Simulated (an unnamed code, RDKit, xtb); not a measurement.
**Isomers of C2H7AlBCl, a sample narrowed down**

A sample of isomers of C2H7AlBCl is drawn. Aim: find which of them has the lowest free energy at 298.15 K, then its properties. The sample is small against all isomers, and the most stable one of this formula need not be in it.

The funnel: GFN2-xTB relaxations, single points with a density functional, relaxations at B3LYP-D3(BJ)/def2-SVP, harmonic vibrations (at GFN2-xTB), and a last energy at a higher level. All values are calculated.

2 further runs of the same task are left out: 2 set aside as unsound or not needed.

## Step 1: Candidates

Isomers were taken from a list of plausible structures; this is a sample, not all of them. That gives 4 candidates.

```csv
label,SMILES,spin
c161,[BH2][Al]([CH3])[CH2]Cl,singlet
c589,B[CH2][Al]([CH3])[Cl],singlet
c595,B[CH2][AlH][CH2]Cl,singlet
c979,B[C@@H](Cl)[AlH][CH3],singlet
```

Candidates are built by distance geometry, with a force field where one applies, in up to four conformers (letters a to d).

## Step 2: Search with GFN2-xTB

All 15 starts are relaxed the same way. One of them, c979b (taken from a list of positional isomers, embedded by distance geometry and UFF), in full:

start.xyz reads:

```xyz
12
c979b
C      1.570577     1.120483    -0.337427
C      2.002949    -1.455485    -2.669244
Al     2.715522     0.132682    -1.698086
B      0.231447     1.643855    -1.057694
Cl     1.148284    -0.064889     0.907190
H      0.367718     2.438003    -1.913924
H     -0.836522     1.250867    -0.705331
H      2.128884     1.879452     0.059348
H      4.161242     0.710122    -1.983404
H      1.698822    -2.230274    -1.959903
H      1.064334    -1.126151    -3.225421
H      2.744998    -1.812688    -3.375322
```

Run with:

```bash
$ xtb start.xyz --gfn 2 --opt
```

The log of the run (excerpt; [...] marks lines left out):

```text
* xtb version 6.7.1
[...]
          :  # basis functions                  39          :
[...]
          :  # electrons                        28          :
[...]
          :  Hamiltonian                  GFN2-xTB          :
[...]
          :  net charge                          0          :
          :  unpaired electrons                  0          :
[...]
   *** convergence criteria satisfied after 16 iterations ***
[...]
   *** GEOMETRY OPTIMIZATION CONVERGED AFTER 15 ITERATIONS ***
[...]
   *** convergence criteria satisfied after 3 iterations ***
[...]
         ::                     SUMMARY                     ::
         :::::::::::::::::::::::::::::::::::::::::::::::::::::
         :: total energy             -14.684863821347 Eh    ::
         :: gradient norm              0.000862439733 Eh/a0 ::
         :: HOMO-LUMO gap              4.035186897996 eV    ::
         ::.................................................::
         :: SCC energy               -14.822176881423 Eh    ::
         :: -> isotropic ES            0.049754375958 Eh    ::
         :: -> anisotropic ES          0.005723994756 Eh    ::
         :: -> anisotropic XC          0.000959425481 Eh    ::
         :: -> dispersion             -0.007146096115 Eh    ::
         :: repulsion energy           0.137313060076 Eh    ::
         :: add. restraining           0.000000000000 Eh    ::
         :: total charge              -0.000000000000 e     ::
         :::::::::::::::::::::::::::::::::::::::::::::::::::::
[...]
        14        2.0000           -0.3789656             -10.3122 (HOMO)
        15                         -0.2306753              -6.2770 (LUMO)
[...]
     #   Z          covCN         q      C6AA      α(0)
     1   6 C        3.529    -0.130    24.369     7.257
     2   6 C        3.609    -0.221    25.526     7.297
     3  13 Al       3.308     0.312    94.640    19.824
     4   5 B        2.791     0.200    18.282     7.147
     5  17 Cl       1.646    -0.053   100.838    15.363
     6   1 H        0.939    -0.096     5.429     3.643
     7   1 H        0.939    -0.093     5.316     3.605
     8   1 H        0.925     0.065     2.141     2.288
     9   1 H        0.882    -0.153     7.884     4.395
    10   1 H        0.924     0.060     2.200     2.320
    11   1 H        0.924     0.064     2.155     2.296
    12   1 H        0.924     0.046     2.373     2.409
[...]
     #   Z sym  total        # sym  WBO       # sym  WBO       # sym  WBO
 ---------------------------------------------------------------------------
     1   6 C    3.689 --     4 B    1.261     8 H    0.918     5 Cl   0.785
                             3 Al   0.656
     2   6 C    3.919 --     3 Al   1.044    12 H    0.932    10 H    0.919
                            11 H    0.915
     3  13 Al   3.553 --     2 C    1.044     9 H    0.873     1 C    0.656
                             5 Cl   0.613     4 B    0.103
     4   5 B    3.357 --     1 C    1.261     7 H    0.971     6 H    0.959
                             3 Al   0.103
     5  17 Cl   1.490 --     1 C    0.785     3 Al   0.613
     6   1 H    0.991 --     4 B    0.959
     7   1 H    0.991 --     4 B    0.971
     8   1 H    0.996 --     1 C    0.918
     9   1 H    0.977 --     3 Al   0.873
[...]
molecular dipole:
                 x           y           z       tot (Debye)
 q only:        0.013      -0.184      -0.185
   full:        0.058      -0.314      -0.149       0.896
molecular quadrupole (traceless):
[...]
          | TOTAL ENERGY              -14.684863821347 Eh   |
          | GRADIENT NORM               0.000862439733 Eh/α |
          | HOMO-LUMO GAP               4.035186897996 eV   |
           -------------------------------------------------
[...]
```

## Step 3: The minima found

15 of the 15 relaxations converged; 6 ended on a minimum already found. 9 distinct structures remain:

```csv
label,start,SMILES after,spin,energy (kcal/mol),note
c589a,drawn,B[CH2][Al]([CH3])[Cl],singlet,0.0,
c589b,drawn,B[CH2][Al]([CH3])[Cl],singlet,0.0,
c589c,drawn,B[CH2][Al]([CH3])[Cl],singlet,0.1,
c979b,drawn,[BH2][CH]1[Cl][AlH]1[CH3] ‡,singlet,35.4,bonds changed
c979a,drawn,[BH2][CH]1[Cl][AlH]1[CH3] ‡,singlet,35.5,bonds changed
c595d,drawn,[BH2]1[CH2][AlH]12[CH2][Cl]2 ‡,singlet,40.5,bonds changed
c595a,drawn,[BH2][CH2][AlH]1[CH2][Cl]1 ‡,singlet,40.7,bonds changed
c161b,drawn,[BH2][Al]1([CH3])[CH2][Cl]1 ‡,singlet,68.0,bonds changed
c161c,drawn,[BH2][Al]1([CH3])[CH2][Cl]1 ‡,singlet,68.0,bonds changed
```

‡ marks the bonded skeleton alone, with all bonds drawn single: no Lewis structure was assigned that passes a check against the bond lengths.

## Step 4: Screening with a density functional

A choice of the minima (the low ones first, few conformers of a pattern, up to a cap) and the lowest that fell apart get a single point at r2SCAN-D4/def2-SVP on the tight-binding geometry, and one at HF/STO-3G for comparison. The lowest singlets are also tried as triplets at the same geometry (label ending in t). Within 40 kcal/mol but not screened, among others: c589c. The first, c589a:

input.yaml reads:

```yaml
crystal:
  periodic: [false, false, false]
  atoms:
    - {symbol: C, position_ang: [0.189520, -2.203212, 0.717572]}
    - {symbol: C, position_ang: [0.892701, 1.259901, 0.786123]}
    - {symbol: Al, position_ang: [0.361076, -0.435129, 1.682693]}
    - {symbol: B, position_ang: [-0.991259, -1.995375, -0.237600]}
    - {symbol: Cl, position_ang: [-0.027869, -0.417566, 3.681256]}
    - {symbol: H, position_ang: [-2.083344, -2.256551, 0.103009]}
    - {symbol: H, position_ang: [-0.823498, -1.545405, -1.307784]}
    - {symbol: H, position_ang: [1.157121, -2.364823, 0.232358]}
    - {symbol: H, position_ang: [0.045277, -2.946219, 1.510583]}
    - {symbol: H, position_ang: [0.138954, 2.041792, 0.928360]}
    - {symbol: H, position_ang: [1.033596, 1.142382, -0.289971]}
    - {symbol: H, position_ang: [1.823926, 1.667039, 1.193673]}
basis:
  gaussian:
    orbitals: def2-SVP
hamiltonian:
  xc: {name: r2SCAN}
  dispersion: d4
scf:
  lower_state_search: "off"
output:
  orbitals: {seedname: orbitals}
```

Run with:

```bash
$ dft run input.yaml --threads 2 --pin off --max-ram 5220MiB --events-out events.jsonl --progress --plain --runs-dir runs
```

The log of the run (excerpt; [...] marks lines left out):

```text
Warning: RAYON_NUM_THREADS=2 ignored (pool sized by the plan → 2); use --threads N
Functional definition: r2SCAN
  name "r2SCAN"
[...]
1264 factors; their error is unknown
[...]
mean field -21974.54117518 eV, -807.5494933088 hartree, gradient 7.4e-6 eV, S^2 0.000000; 0 other end points of the search recorded, 0 dependent functions left out
reference -21974.54118699 eV, -807.5494937430 hartree; 27, 27 occupied and 86, 86 virtual orbitals, 1264 factors
Total energy: -21974.60424806 eV, -807.5518111944 hartree
Checks for a lower state left out: stability, starts, cluster_reference, orbital_swaps, neighbouring_geometries, increment
```

Run time: 1.3 s. Hardware: 2 threads of Intel Xeon 6975P-C (Granite Rapids), shared host; peak memory 0.15 GiB.

Relative energies in kcal/mol, each column from its lowest structure that stays in one piece:

```csv
label,SMILES,spin,GFN2-xTB,HF/STO-3G,r2SCAN-D4/def2-SVP
c589a,B[CH2][Al]([CH3])[Cl],singlet,0.0,0.0,0.0
c589b,B[CH2][Al]([CH3])[Cl],singlet,0.0,0.4,0.0
c979a,[BH2][CH]1[Cl][AlH]1[CH3] ‡,singlet,35.5,69.3,56.6
c979b,[BH2][CH]1[Cl][AlH]1[CH3] ‡,singlet,35.4,70.1,56.7
c589at,B[CH2][Al]([CH3])[Cl],triplet,–,–,97.9
c979at,[BH2][CH]1[Cl][AlH]1[CH3] ‡,triplet,–,–,156.8
```

‡ marks the bonded skeleton alone, with all bonds drawn single: no Lewis structure was assigned that passes a check against the bond lengths.

Measured from c589a, GFN2-xTB misplaces c979b by 21 kcal/mol against r2SCAN-D4/def2-SVP, so minima dropped on its energies alone could hide the lowest isomer.

## Step 5: Refinement at B3LYP-D3(BJ)/def2-SVP

3 candidates are relaxed at B3LYP-D3(BJ)/def2-SVP (chosen among the lowest in one piece, one conformer a pattern). The first, c589a:

input.yaml reads:

```yaml
crystal:
  periodic: [false, false, false]
  atoms:
    - symbol: C
      position_ang: [0.189520, -2.203212, 0.717572]
    - symbol: C
      position_ang: [0.892701, 1.259901, 0.786123]
    - symbol: Al
      position_ang: [0.361076, -0.435129, 1.682693]
    - symbol: B
      position_ang: [-0.991259, -1.995375, -0.237600]
    - symbol: Cl
      position_ang: [-0.027869, -0.417566, 3.681256]
    - symbol: H
      position_ang: [-2.083344, -2.256551, 0.103009]
    - symbol: H
      position_ang: [-0.823498, -1.545405, -1.307784]
    - symbol: H
      position_ang: [1.157121, -2.364823, 0.232358]
    - symbol: H
      position_ang: [0.045277, -2.946219, 1.510583]
    - symbol: H
      position_ang: [0.138954, 2.041792, 0.928360]
    - symbol: H
      position_ang: [1.033596, 1.142382, -0.289971]
    - symbol: H
      position_ang: [1.823926, 1.667039, 1.193673]
basis:
  gaussian:
    orbitals: def2-SVP
hamiltonian:
  xc: {name: B3LYP}
  dispersion: d3bj
scf:
  lower_state_search: off
relax:
  f_tol: 0.006
```

Run with:

```bash
$ dft run input.yaml --threads 2 --pin off --max-ram 5220MiB --events-out events.jsonl --progress --plain --runs-dir runs
```

The log of the run (excerpt; [...] marks lines left out):

```text
Warning: RAYON_NUM_THREADS=2 ignored (pool sized by the plan → 2); use --threads N
[...]
Functional definition: B3LYP
  name "B3LYP"
[...]
1210 factors; integrals over basis functions are off by at most 4.7e-4 eV
[...]
mean field -21979.13288109 eV, -807.7182353889 hartree, gradient 7.7e-6 eV, S^2 0.000000; 0 other end points of the search recorded, 0 dependent functions left out
[...]
reference -21979.13315889 eV, -807.7182455978 hartree; 27, 27 occupied and 86, 86 virtual orbitals, 1210 factors
relax step   1: F+E_penalty+E_count = -21979.58084875 eV  Δ(F+E_penalty+E_count) = +0.000e0 eV  max|allowed force component| = 2.072e0 eV/Å  Δτ_max = 0.0000 Å  (14 SCF iters, accepted)
[...]
relax step   6: F+E_penalty+E_count = -21979.73166722 eV  Δ(F+E_penalty+E_count) = -6.120e-4 eV  max|allowed force component| = 4.798e-2 eV/Å  Δτ_max = 0.0604 Å  (18 SCF iters, accepted)
[...]
Atom 3 at    -1.059809    -2.020628    -0.159556 Å, force    -0.002693     0.001445    -0.001624 eV/Å
Atom 4 at    -0.198565    -0.423615     3.647867 Å, force     0.000353    -0.000382     0.001216 eV/Å
Atom 5 at    -2.127060    -2.375657     0.285871 Å, force    -0.000046     0.000463    -0.000400 eV/Å
Atom 6 at    -1.046935    -1.449730    -1.227481 Å, force     0.000865    -0.000541     0.000659 eV/Å
Atom 7 at     1.158090    -2.153173     0.083485 Å, force    -0.002098    -0.000079    -0.000645 eV/Å
Atom 8 at     0.213638    -2.921692     1.459997 Å, force    -0.000381     0.000766    -0.000203 eV/Å
Atom 9 at     0.127616     1.916623     0.669120 Å, force    -0.001511    -0.001359    -0.000163 eV/Å
Atom 10 at     1.405312     1.047863    -0.214165 Å, force     0.000211     0.000223    -0.001719 eV/Å
Atom 11 at     1.720895     1.717786     1.415506 Å, force     0.001071     0.001897     0.000402 eV/Å
Dipole moment:     0.333939     0.097483    -0.167072 e Å
Checks for a lower state left out: stability, starts, cluster_reference, orbital_swaps, neighbouring_geometries, increment
```

Wall time 36 s (2 threads of Intel Xeon 6975P-C (Granite Rapids), shared host); peak memory 0.24 GiB.

Energy change by step (eV): 0.0000, -0.1273, -0.1409, -0.1496, -0.1502, -0.1508, -0.1515, -0.1519, -0.1522, -0.1525, -0.1526, -0.1522, -0.1531, -0.1532, -0.1534, -0.1535, -0.1535, -0.1536, -0.1536, -0.1535, -0.1536.

After the run. Bond lengths: C1–Al3 1.978 Å, C2–Al3 1.942 Å, C1–B4 1.520 Å, Al3–Cl5 2.119 Å, B4–H6 1.210 Å, B4–H7 1.211 Å, C1–H8 1.105 Å, C1–H9 1.101 Å, C2–H10 1.105 Å, C2–H11 1.102 Å, C2–H12 1.102 Å. Some angles: C1–Al3–C2 124.4°, C1–Al3–Cl5 116.7°, C2–Al3–Cl5 118.9°, Al3–C1–B4 102.9°, Al3–C1–H8 100.4°, Al3–C1–H9 104.6°, B4–C1–H8 115.9°, B4–C1–H9 117.3°, Al3–C2–H10 109.6°, Al3–C2–H11 112.4°.

## Step 6: After refinement

```csv
label,spin,r2SCAN-D4/def2-SVP (kcal/mol),"B3LYP-D3(BJ)/def2-SVP, relaxed (kcal/mol)",time
c589a,singlet,0.0,0.0,36 s
c979b,singlet,56.7,52.3,59 s
c979a,singlet,56.6,52.5,67 s
```

c589a: Bond lengths: C1–Al3 1.978 Å, C2–Al3 1.942 Å, C1–B4 1.520 Å, Al3–Cl5 2.119 Å, B4–H6 1.210 Å, B4–H7 1.211 Å, C1–H8 1.105 Å, C1–H9 1.101 Å, C2–H10 1.105 Å, C2–H11 1.102 Å, C2–H12 1.102 Å. Some angles: C1–Al3–C2 124.4°, C1–Al3–Cl5 116.7°, C2–Al3–Cl5 118.9°, Al3–C1–B4 102.9°, Al3–C1–H8 100.4°, Al3–C1–H9 104.6°, B4–C1–H8 115.9°, B4–C1–H9 117.3°, Al3–C2–H10 109.6°, Al3–C2–H11 112.4°.

c979b: Bond lengths: C1–Al3 2.040 Å, C2–Al3 1.950 Å, C1–B4 1.492 Å, C1–Cl5 1.897 Å, B4–H6 1.210 Å, B4–H7 1.204 Å, C1–H8 1.093 Å, Al3–H9 1.579 Å, C2–H10 1.103 Å, C2–H11 1.102 Å, C2–H12 1.105 Å. Some angles: C1–Al3–C2 120.7°, Al3–C1–B4 107.0°, Al3–C1–Cl5 76.3°, B4–C1–Cl5 118.6°, C1–Al3–H9 112.8°, C2–Al3–H9 126.0°, Al3–C1–H8 110.6°, B4–C1–H8 126.5°, Cl5–C1–H8 106.4°, Al3–C2–H10 111.5°.

c979a: Bond lengths: C1–Al3 2.038 Å, C2–Al3 1.953 Å, C1–B4 1.493 Å, C1–Cl5 1.898 Å, B4–H6 1.210 Å, B4–H7 1.203 Å, C1–H8 1.094 Å, Al3–H9 1.577 Å, C2–H10 1.102 Å, C2–H11 1.105 Å, C2–H12 1.103 Å. Some angles: C1–Al3–C2 115.7°, Al3–C1–B4 106.6°, Al3–C1–Cl5 76.2°, B4–C1–Cl5 118.4°, C1–Al3–H9 117.7°, C2–Al3–H9 126.0°, Al3–C1–H8 110.9°, B4–C1–H8 126.7°, Cl5–C1–H8 106.5°, Al3–C2–H10 112.1°.

## Step 7: Harmonic analysis of the finalists

The lowest few in one piece go on as finalists. In this search the thermal terms come from GFN2-xTB at its own nearest minimum. The first, c589a:

start.xyz reads:

```xyz
12
c589a
C      0.213732    -2.169467     0.656608
C      0.970943     1.212451     0.784920
Al     0.338344    -0.433927     1.598099
B     -1.059809    -2.020628    -0.159556
Cl    -0.198565    -0.423615     3.647867
H     -2.127060    -2.375657     0.285871
H     -1.046935    -1.449730    -1.227481
H      1.158090    -2.153173     0.083485
H      0.213638    -2.921692     1.459997
H      0.127616     1.916623     0.669120
H      1.405312     1.047863    -0.214165
H      1.720895     1.717786     1.415506
```

Run with:

```bash
$ xtb start.xyz --gfn 2 --ohess tight
```

The log of the run (excerpt; [...] marks lines left out):

```text
* xtb version 6.7.1
[...]
          :  # basis functions                  39          :
[...]
          :  # electrons                        28          :
[...]
          :  Hamiltonian                  GFN2-xTB          :
[...]
          :  net charge                          0          :
          :  unpaired electrons                  0          :
[...]
   *** convergence criteria satisfied after 16 iterations ***
[...]
   *** GEOMETRY OPTIMIZATION CONVERGED AFTER 18 ITERATIONS ***
[...]
   *** convergence criteria satisfied after 3 iterations ***
[...]
         ::                     SUMMARY                     ::
         :::::::::::::::::::::::::::::::::::::::::::::::::::::
         :: total energy             -14.741301654597 Eh    ::
         :: gradient norm              0.000138793628 Eh/a0 ::
         :: HOMO-LUMO gap              4.064247706226 eV    ::
         ::.................................................::
         :: SCC energy               -14.891611270107 Eh    ::
         :: -> isotropic ES            0.051535765436 Eh    ::
         :: -> anisotropic ES          0.004684392067 Eh    ::
         :: -> anisotropic XC         -0.000543329965 Eh    ::
         :: -> dispersion             -0.006513688584 Eh    ::
         :: repulsion energy           0.150309615510 Eh    ::
         :: add. restraining           0.000000000000 Eh    ::
         :: total charge               0.000000000000 e     ::
         :::::::::::::::::::::::::::::::::::::::::::::::::::::
[...]
        14        2.0000           -0.3780055             -10.2861 (HOMO)
        15                         -0.2286471              -6.2218 (LUMO)
[...]
molecular dipole:
                 x           y           z       tot (Debye)
 q only:        0.538       0.128      -0.398
   full:        0.626       0.191      -0.336       1.870
molecular quadrupole (traceless):
[...]
          | TOTAL ENERGY              -14.741301654630 Eh   |
          | TOTAL ENTHALPY            -14.650156505149 Eh   |
          | TOTAL FREE ENERGY         -14.694844908913 Eh   |
          | GRADIENT NORM               0.000138729766 Eh/α |
[...]
```

## Step 8: Thermal terms of the finalists

As xtb prints them, at 298.15 K, with its own treatment of low modes:

```csv
label,SMILES,spin,lowest mode (cm⁻¹),zero-point (kcal/mol),G − E (kcal/mol)
c589a,B[CH2][Al]([CH3])[Cl],singlet,27,50.8,29.2
c979b,[BH2][CH]1[Cl][AlH]1[CH3] ‡,singlet,64i,48.5,28.4
c979a,[BH2][CH]1[Cl][AlH]1[CH3] ‡,singlet,47i,48.5,28.4
```

‡ marks the bonded skeleton alone, with all bonds drawn single: no Lewis structure was assigned that passes a check against the bond lengths.

c979b, c979a keep an imaginary mode, so the thermal terms were not taken at a true minimum.

## Step 9: Last filter: a higher level

Single points at CCSD(T)/def2-SVP + MP2/def2-TZVPP - MP2/def2-SVP on the refined geometries decide the order.

c589a, CCSD(T)/def2-SVP:

input.yaml reads:

```yaml
crystal:
  periodic: [false, false, false]
  atoms:
    - {symbol: C, position_ang: [0.213732, -2.169467, 0.656608]}
    - {symbol: C, position_ang: [0.970943, 1.212451, 0.784920]}
    - {symbol: Al, position_ang: [0.338344, -0.433927, 1.598099]}
    - {symbol: B, position_ang: [-1.059809, -2.020628, -0.159556]}
    - {symbol: Cl, position_ang: [-0.198565, -0.423615, 3.647867]}
    - {symbol: H, position_ang: [-2.127060, -2.375657, 0.285871]}
    - {symbol: H, position_ang: [-1.046935, -1.449730, -1.227481]}
    - {symbol: H, position_ang: [1.158090, -2.153173, 0.083485]}
    - {symbol: H, position_ang: [0.213638, -2.921692, 1.459997]}
    - {symbol: H, position_ang: [0.127616, 1.916623, 0.669120]}
    - {symbol: H, position_ang: [1.405312, 1.047863, -0.214165]}
    - {symbol: H, position_ang: [1.720895, 1.717786, 1.415506]}
basis:
  gaussian: {orbitals: def2-SVP}
correlation: {method: ccsd_t, frozen_orbitals: {Cl: 5, Al: 5, H: 0, B: 1, C: 1}}
```

Run with:

```bash
$ dft run input.yaml --threads 2 --pin off --max-ram 5220MiB --events-out events.jsonl --progress --plain --runs-dir runs
```

The log of the run (excerpt; [...] marks lines left out):

```text
Warning: RAYON_NUM_THREADS=2 ignored (pool sized by the plan → 2); use --threads N
Functional definition: HF
  name "HF"
[...]
1118 factors; integrals over basis functions are off by at most 1.3e-3 eV
[...]
mean field -21924.19761292 eV, -805.6994015198 hartree, gradient 1.7e-6 eV, S^2 0.000000; 0 other end points of the search recorded, 0 dependent functions left out
13 core orbitals not correlated: weight in the atoms' cores, before any rotation towards them, 1.000 or more for the frozen orbitals, at most 0.000 for the correlated occupied ones
reference -21924.19761292 eV, -805.6994015198 hartree; 14, 14 occupied and 86, 86 virtual orbitals, 1118 factors
second order -15.40490641 eV of doubles, -0.00000000 eV of singles
cycle   1  -16.61478623 eV  change    -1.2e0 eV  update   8.4e-2
[...]
cycle   9  -17.10010234 eV  change    3.5e-6 eV  update   3.0e-5
perturbative correction -0.46931395 eV, -0.0172469697 hartree
Total energy: -21941.76702921 eV, -806.3450656596 hartree
```

Run time: 7.2 s. Hardware: 2 threads of Intel Xeon 6975P-C (Granite Rapids), shared host; peak memory 0.53 GiB.

(Part 1 of 2 ends here.)
